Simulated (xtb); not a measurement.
**C3H9NSi (SMILES C/C=C(\N)[SiH3]): a chain of runs**

Aim: a geometry optimisation (GFN-FF), then vibrational wavenumbers, then vibrational wavenumbers of C3H9NSi. 

The calculation is run with xtb 6.7.1 later snapshot.

## 1. The structure to begin with

C3H9NSi has 14 atoms, charge 0, and is taken as a singlet. As SMILES, `C/C=C(\N)[SiH3]`. Geometry: a rough force-field guess. This is one conformer, not always the lowest. The run starts from this shape.

Bond lengths: C1–C2 1.434 Å, C2–C3 1.324 Å, C3–N4 1.424 Å, C3–Si5 1.947 Å, C1–H6 1.154 Å, C1–H7 1.106 Å, C1–H8 1.068 Å, C2–H9 1.121 Å, N4–H10 0.947 Å, N4–H11 1.043 Å, Si5–H12 1.521 Å, Si5–H13 1.448 Å, Si5–H14 1.469 Å. Some angles: C1–C2–C3 125.5°, C2–C3–N4 129.0°, C2–C3–Si5 118.9°, N4–C3–Si5 112.0°, C1–C2–H9 114.5°, C3–C2–H9 120.0°, C2–C1–H6 111.4°, C2–C1–H7 116.3°, C2–C1–H8 112.8°, C3–N4–H10 116.9°.

## 2. A structure relaxation at GFN-FF (run 1)

The input, detailed.inp:

```
$chrg 0
$spin 0
$end
```

The input, struc.xyz:

```xyz
14
C3H9NSi
C     -1.927500     0.714100    -0.458000
C     -0.895000     0.080700     0.309000
C      0.343800    -0.141400    -0.103200
N      0.971900     0.264300    -1.315600
Si     1.572900    -1.088400     1.073000
H     -2.279900     1.694500     0.038300
H     -1.657400     1.016600    -1.487300
H     -2.809000     0.116700    -0.537400
H     -1.210400    -0.242500     1.335100
H      1.905600     0.418700    -1.282800
H      0.383700     1.020500    -1.728000
H      1.355400    -0.622600     2.504400
H      2.918400    -0.727300     0.677200
H      1.314500    -2.533200     1.004200
```

Launch:

```
$ xtb struc.xyz --input detailed.inp --gff --opt vtight > xtb.out
```

Standard output:

```text
* xtb version 6.7.1
   ID    Z sym.   atoms
    1    6 C      1-3
    2    7 N      4
    3   14 Si     5
    4    1 H      6-14

           -------------------------------------------------
          |                Calculation Setup                |
           -------------------------------------------------

          program call               : xtb struc.xyz --input detailed.inp --gff --opt vtight
          coordinate file            : struc.xyz
          omp threads                :                     1

          ==================== Thresholds ====================
          CN  :   150.00000
          rep :   500.00000
          disp:  2500.00000
          HB1 :   250.00000
          HB2 :   450.00000

          Pauling EN used:
          Z : 1  EN :  2.20
          Z : 6  EN :  2.55
          Z : 7  EN :  3.04
          Z :14  EN :  1.90
          electric field strengths (au): 0.000

           -------------------------------------------------
          |           Force Field Initialization            |
           -------------------------------------------------

          distances ...
          ----------------------------------------
          generating topology and atomic info file ...
          pair mat ...
          computing topology distances matrix with Floyd-Warshall algo ...
          making topology EEQ charges ...
          #fragments for EEQ constrain: 1
          ----------------------------------------
          generating topology and atomic info file ...
          pair mat ...
          computing topology distances matrix with Floyd-Warshall algo ...
          making topology EEQ charges ...
          #fragments for EEQ constrain: 1
          rings ...
          # BATM   84
          # H in HB   6

  atom   neighbors  erfCN metchar sp-hybrid imet pi  qest     coordinates
    1  C       4    3.48   0.00         3    0    0  -0.053   -3.642447    1.349453   -0.865495
    2  C       3    2.80   0.00         2    0    1  -0.040   -1.691305    0.152501    0.583925
    3  C       3    2.78   0.00         2    0    1   0.017    0.649688   -0.267207   -0.195020
[... 10 lines of this table left out ...]
   14  H       1    0.96   0.01         0    0    0  -0.001    2.484045   -4.787054    1.897663

          #atoms :   14
          #bonds :   13
          #angl  :   21
          #tors  :   23
          #nmol  :   1
          #optfrag :   1
           -------------------------------------------------
          |                   G F N - F F                   |
          |          A general generic force-field          |
          |                  Version 1.0.3                  |
           -------------------------------------------------
          Number of HB bonds (bound hydrogen)     24
          Number of HB bonds (unbound hydrogen)   12
          Number of XB bonds                      0

 E+G (total)                   0 d,  0 h,  0 min,  0.000 sec
 distance/D3 list               ...        0 min,  0.000 sec (  0.962%)
 non bonded repulsion           ...        0 min,  0.000 sec (  8.230%)
 dCN                            ...        0 min,  0.000 sec (  8.720%)
 EEQ energy and q               ...        0 min,  0.000 sec ( 11.074%)
 D3                             ...        0 min,  0.000 sec (  9.500%)
 EEQ gradient                   ...        0 min,  0.000 sec (  2.527%)
 bonds                          ...        0 min,  0.000 sec (  7.517%)
 bend and torsion               ...        0 min,  0.000 sec ( 14.279%)
 bonded ATM                     ...        0 min,  0.000 sec (  4.690%)
 HB/XB (incl list setup)        ...        0 min,  0.000 sec ( 24.504%)

         :::::::::::::::::::::::::::::::::::::::::::::::::::::
         ::                     SUMMARY                     ::
         :::::::::::::::::::::::::::::::::::::::::::::::::::::
         :: total energy              -2.009663686069 Eh    ::
         :: gradient norm              0.166497127659 Eh/a0 ::
         ::.................................................::
         :: bond energy               -2.111955710823 Eh    ::
         :: angle energy               0.024238837629 Eh    ::
         :: torsion energy             0.002501853481 Eh    ::
         :: repulsion energy           0.105054368229 Eh    ::
         :: electrostat energy        -0.022162544005 Eh    ::
         :: dispersion energy         -0.006790838133 Eh    ::
         :: HB energy                 -0.000000038599 Eh    ::
         :: XB energy                  0.000000000000 Eh    ::
         :: bonded atm energy         -0.000549613848 Eh    ::
         :: external energy            0.000000000000 Eh    ::
         :: add. restraining           0.000000000000 Eh    ::
         :: total charge               0.000000000000 e     ::
         :::::::::::::::::::::::::::::::::::::::::::::::::::::

      -----------------------------------------------------------
     |                   =====================                   |
     |                        A N C O P T                        |
     |                   =====================                   |
     |               Approximate Normal Coordinate               |
     |                Rational Function Optimizer                |
      -----------------------------------------------------------

[... 11 lines left out ...]
          :   energy convergence         0.1000000E-06 Eh   :
          :   grad. convergence          0.2000000E-03 Eh/α :
[... 20 lines left out ...]
 * total energy  :    -2.0096637 Eh     change        0.0000000E+00 Eh
[... 8 lines left out ...]
 * total energy  :    -2.0229242 Eh     change       -0.1326049E-01 Eh
[... 8 lines left out ...]
 * total energy  :    -2.0271914 Eh     change       -0.4267208E-02 Eh
[... 8 lines left out ...]
 * total energy  :    -2.0279630 Eh     change       -0.7716124E-03 Eh
[... 8 lines left out ...]
 * total energy  :    -2.0285054 Eh     change       -0.5424428E-03 Eh
[... 8 lines left out ...]
 * total energy  :    -2.0286115 Eh     change       -0.1060171E-03 Eh
[... 8 lines left out ...]
 * total energy  :    -2.0286850 Eh     change       -0.7352597E-04 Eh
[... 8 lines left out ...]
 * total energy  :    -2.0287542 Eh     change       -0.6920071E-04 Eh
[... 8 lines left out ...]
 * total energy  :    -2.0288564 Eh     change       -0.1022622E-03 Eh
[... 8 lines left out ...]
 * total energy  :    -2.0289221 Eh     change       -0.6570310E-04 Eh
[... 8 lines left out ...]
 * total energy  :    -2.0289954 Eh     change       -0.7325132E-04 Eh
[... 8 lines left out ...]
 * total energy  :    -2.0290627 Eh     change       -0.6730955E-04 Eh
[... 8 lines left out ...]
 * total energy  :    -2.0291031 Eh     change       -0.4041063E-04 Eh
[... 8 lines left out ...]
 * total energy  :    -2.0291436 Eh     change       -0.4043960E-04 Eh
[... 8 lines left out ...]
 * total energy  :    -2.0291746 Eh     change       -0.3104447E-04 Eh
[... 8 lines left out ...]
 * total energy  :    -2.0292443 Eh     change       -0.6969185E-04 Eh
[... 8 lines left out ...]
 * total energy  :    -2.0293345 Eh     change       -0.9018783E-04 Eh
[... 8 lines left out ...]
 * total energy  :    -2.0294235 Eh     change       -0.8900839E-04 Eh
[... 8 lines left out ...]
 * total energy  :    -2.0295010 Eh     change       -0.7747807E-04 Eh
[... 8 lines left out ...]
 * total energy  :    -2.0295707 Eh     change       -0.6970582E-04 Eh
[... 19 lines left out ...]
 * total energy  :    -2.0295948 Eh     change       -0.2408980E-04 Eh
[... 8 lines left out ...]
 * total energy  :    -2.0296450 Eh     change       -0.5024288E-04 Eh
[... 8 lines left out ...]
 * total energy  :    -2.0296752 Eh     change       -0.3020457E-04 Eh
[... 8 lines left out ...]
 * total energy  :    -2.0296877 Eh     change       -0.1249271E-04 Eh
[... 8 lines left out ...]
 * total energy  :    -2.0297107 Eh     change       -0.2295004E-04 Eh
[... 8 lines left out ...]
 * total energy  :    -2.0297341 Eh     change       -0.2345479E-04 Eh
[... 8 lines left out ...]
 * total energy  :    -2.0297473 Eh     change       -0.1322737E-04 Eh
[... 8 lines left out ...]
 * total energy  :    -2.0297712 Eh     change       -0.2383576E-04 Eh
[... 8 lines left out ...]
 * total energy  :    -2.0297804 Eh     change       -0.9222924E-05 Eh
[... 8 lines left out ...]
 * total energy  :    -2.0297769 Eh     change        0.3498857E-05 Eh
[... 8 lines left out ...]
 * total energy  :    -2.0297916 Eh     change       -0.1471700E-04 Eh
[... 8 lines left out ...]
 * total energy  :    -2.0297947 Eh     change       -0.3072904E-05 Eh
[... 8 lines left out ...]
 * total energy  :    -2.0297959 Eh     change       -0.1206375E-05 Eh
[... 8 lines left out ...]
 * total energy  :    -2.0297968 Eh     change       -0.9245350E-06 Eh
[... 8 lines left out ...]
 * total energy  :    -2.0297972 Eh     change       -0.3778062E-06 Eh
[... 8 lines left out ...]
 * total energy  :    -2.0297974 Eh     change       -0.2102426E-06 Eh
[... 8 lines left out ...]
 * total energy  :    -2.0297975 Eh     change       -0.1395818E-06 Eh
[... 8 lines left out ...]
 * total energy  :    -2.0297976 Eh     change       -0.1003953E-06 Eh
[... 8 lines left out ...]
 * total energy  :    -2.0297977 Eh     change       -0.4908519E-07 Eh
[... 4 lines left out ...]
   *** GEOMETRY OPTIMIZATION CONVERGED AFTER 39 ITERATIONS ***
[... 2 lines left out ...]
 total energy gain   :        -0.0201340 Eh      -12.6343 kcal/mol
[... 14 lines left out ...]
================
 final structure:
================
14
 xtb: 6.7.1
C           -1.93412714873790        0.65327216970120       -0.50583162714131
C           -0.91459931379874       -0.06723845695860        0.28543186556451
C            0.38005838205466       -0.09371694688068       -0.04354601905329
[... 10 lines of this table left out ...]
H            1.12240322251415       -2.47102124961966        1.11186648757104

 Bond Distances (Angstroems)
 ---------------------------
C1-C2=1.4781         C1-H6=1.0918         C1-H7=1.0917         C1-H8=1.0926         C2-C1=1.4781         C2-C3=1.3361
C2-H9=1.0787         C3-C2=1.3361         C3-N4=1.3825         C3-Si5=1.8627        N4-C3=1.3825         N4-H10=1.0112
N4-H11=1.0111        Si5-C3=1.8627        Si5-H12=1.4671       Si5-H13=1.4673       Si5-H14=1.4670       H6-C1=1.0918
H7-C1=1.0917         H8-C1=1.0926         H9-C2=1.0787         H10-N4=1.0112        H11-N4=1.0111        H12-Si5=1.4671
H13-Si5=1.4673       H14-Si5=1.4670
 C  H  Rav=1.0887 sigma=0.0058  Rmin=1.0787  Rmax=1.0926     4
 C  C  Rav=1.4071 sigma=0.0710  Rmin=1.3361  Rmax=1.4781     2
 N  H  Rav=1.0112 sigma=0.0001  Rmin=1.0111  Rmax=1.0112     2
 N  C  Rav=1.3825 sigma=0.0000  Rmin=1.3825  Rmax=1.3825     1
 Si H  Rav=1.4671 sigma=0.0001  Rmin=1.4670  Rmax=1.4673     3
 Si C  Rav=1.8627 sigma=0.0000  Rmin=1.8627  Rmax=1.8627     1

 selected bond angles (degree)
 --------------------
H6-C1-C2=110.96                H7-C1-C2=110.82                H7-C1-H6=107.76                H8-C1-C2=112.03
H8-C1-H6=107.59                H8-C1-H7=107.49                C3-C2-C1=123.11                H9-C2-C1=118.89
H9-C2-C3=118.00                N4-C3-C2=124.12                Si5-C3-C2=117.36               Si5-C3-N4=118.52
H10-N4-C3=118.94               H11-N4-C3=119.65               H11-N4-H10=109.33              H12-Si5-C3=110.56
H13-Si5-C3=110.84              H13-Si5-H12=108.31             H14-Si5-C3=110.52              H14-Si5-H12=108.27
H14-Si5-H13=108.25

 selected dihedral angles (degree)
 ---------------------------------
C3-C2-C1-H6=293.71            C3-C2-C1-H7= 53.39            C3-C2-C1-H8=173.44            H9-C2-C1-H6=112.95
H9-C2-C1-H7=232.64            H9-C2-C1-H8=352.68            N4-C3-C2-C1=359.91            N4-C3-C2-H9=180.66
Si5-C3-C2-C1=180.38           Si5-C3-C2-H9=  1.13           H10-N4-C3-C2=161.62           H10-N4-C3-Si5=341.15
H11-N4-C3-C2= 23.03           H11-N4-C3-Si5=202.55          H12-Si5-C3-C2=300.11          H12-Si5-C3-N4=120.56
H13-Si5-C3-C2=179.99          H13-Si5-C3-N4=  0.44          H14-Si5-C3-C2= 59.97          H14-Si5-C3-N4=240.42
           -------------------------------------------------
          |                Final Singlepoint                |
           -------------------------------------------------
         :::::::::::::::::::::::::::::::::::::::::::::::::::::
         ::                     SUMMARY                     ::
         :::::::::::::::::::::::::::::::::::::::::::::::::::::
         :: total energy              -2.029797693136 Eh    ::
         :: gradient norm              0.000058186353 Eh/a0 ::
         ::.................................................::
         :: bond energy               -2.127854334309 Eh    ::
         :: angle energy               0.019642021221 Eh    ::
         :: torsion energy             0.001707023338 Eh    ::
         :: repulsion energy           0.105547780341 Eh    ::
         :: electrostat energy        -0.021159503934 Eh    ::
         :: dispersion energy         -0.006839591577 Eh    ::
         :: HB energy                 -0.000000007357 Eh    ::
         :: XB energy                  0.000000000000 Eh    ::
         :: bonded atm energy         -0.000841080858 Eh    ::
         :: external energy            0.000000000000 Eh    ::
         :: add. restraining           0.000000000000 Eh    ::
         :: total charge              -0.000000000000 e     ::
         :::::::::::::::::::::::::::::::::::::::::::::::::::::

           -------------------------------------------------
          |                Property Printout                |
           -------------------------------------------------

molecular dipole:
                 x           y           z       tot (Debye)
 q only:       -0.024       0.118       0.158       0.505
           -------------------------------------------------
          |                Geometry Summary                 |
           -------------------------------------------------

      molecular mass/u    :       87.1958764
   center of mass at/Å    :        0.2978125      -0.1871178       0.1254121
  moments of inertia/u·Å² :        0.6870203E+02   0.2145204E+03   0.2740586E+03
rotational constants/cm⁻¹ :        0.2453731E+00   0.7858288E-01   0.6151104E-01

 * 13 selected distances

     #   Z          #   Z                                           value/Å
     1   6          2   6                                         1.4780632
     2   6          3   6                                         1.3360638
     3   6          4   7                                         1.3824902
     3   6          5  14                                         1.8627182 (max)
     1   6          6   1                                         1.0917930
     1   6          7   1                                         1.0916916
     1   6          8   1                                         1.0925900
     2   6          9   1                                         1.0787249
     4   7         10   1                                         1.0112083
     4   7         11   1                                         1.0111009 (min)
     5  14         12   1                                         1.4670883
     5  14         13   1                                         1.4672953
     5  14         14   1                                         1.4670372

 * 6 distinct bonds (by element types)

   Z      Z             #   av. dist./Å        max./Å        min./Å
   1 H    6 C           4     1.0886999     1.0925900     1.0787249
   6 C    6 C           2     1.4070635     1.4780632     1.3360638
   1 H    7 N           2     1.0111546     1.0112083     1.0111009
   6 C    7 N           1     1.3824902     1.3824902     1.3824902
   1 H   14 Si          3     1.4671403     1.4672953     1.4670372
   6 C   14 Si          1     1.8627182     1.8627182     1.8627182

optimized geometry written to: xtbopt.xyz

           -------------------------------------------------
          | TOTAL ENERGY               -2.029797693136 Eh   |
          | GRADIENT NORM               0.000058186353 Eh/α |
           -------------------------------------------------
########################################################################
[WARNING] Runtime exception occurred
-1- gfnff_setup: Could not read topology file.
########################################################################

------------------------------------------------------------------------
------------------------------------------------------------------------
 total:
 * wall-time:     0 d,  0 h,  0 min,  0.013 sec
 *  cpu-time:     0 d,  0 h,  0 min,  0.013 sec
 * ratio c/w:     0.994 speedup
 SCF:
 * wall-time:     0 d,  0 h,  0 min,  0.000 sec
 *  cpu-time:     0 d,  0 h,  0 min,  0.000 sec
 * ratio c/w:     0.998 speedup
 ANC optimizer:
 * wall-time:     0 d,  0 h,  0 min,  0.010 sec
 *  cpu-time:     0 d,  0 h,  0 min,  0.010 sec
 * ratio c/w:     0.992 speedup
```

Standard error:

```text
normal termination of xtb
```

It also wrote xtbopt.xyz:

```text
14
 energy: -2.029797693136 gnorm: 0.000058186353 xtb: 6.7.1
C           -1.93412714873790        0.65327216970120       -0.50583162714131
C           -0.91459931379874       -0.06723845695860        0.28543186556451
C            0.38005838205466       -0.09371694688068       -0.04354601905329
N            0.91188769995849        0.54080636171031       -1.15071202870509
Si           1.52487746473010       -1.06113852860896        1.06243915285461
H           -1.76814181850447        1.73168981332903       -0.46741395480079
H           -1.89923367468905        0.34806104294343       -1.55340931293229
H           -2.94622774011900        0.46180491940029       -0.14148911827511
H           -1.22089332384154       -0.58891988341772        1.17856102084050
H            1.90762462791798        0.71377453353565       -1.18435708580357
H            0.42201297798757        1.32404811385841       -1.56166216567408
H            1.49562023258402       -0.52628294262629        2.42824336238538
H            2.90573841193823       -0.99443894636944        0.57077942317566
H            1.12240322251415       -2.47102124961966        1.11186648757104
```

Wall time 0.026 s (1 thread of Arm Neoverse V1, shared host).

Step by step:

```tsv
step	energy from the first frame kept (eV)
0	0.0000
2	-0.4770
4	-0.5127
6	-0.5176
8	-0.5223
10	-0.5260
12	-0.5290
14	-0.5309
16	-0.5353
18	-0.5398
20	-0.5424
22	-0.5445
24	-0.5455
26	-0.5465
28	-0.5474
30	-0.5477
32	-0.5478
34	-0.5479
36	-0.5479
38	-0.5479
```

After the run. Bond lengths: C1–C2 1.478 Å, C2–C3 1.336 Å, C3–N4 1.382 Å, C3–Si5 1.863 Å, C1–H6 1.092 Å, C1–H7 1.092 Å, C1–H8 1.093 Å, C2–H9 1.079 Å, N4–H10 1.011 Å, N4–H11 1.011 Å, Si5–H12 1.467 Å, Si5–H13 1.467 Å, Si5–H14 1.467 Å. Some angles: C1–C2–C3 123.1°, C2–C3–N4 124.1°, C2–C3–Si5 117.4°, N4–C3–Si5 118.5°, C1–C2–H9 118.9°, C3–C2–H9 118.0°, C2–C1–H6 111.0°, C2–C1–H7 110.8°, C2–C1–H8 112.0°, C3–N4–H10 118.9°.

[end of part 1 of 2]
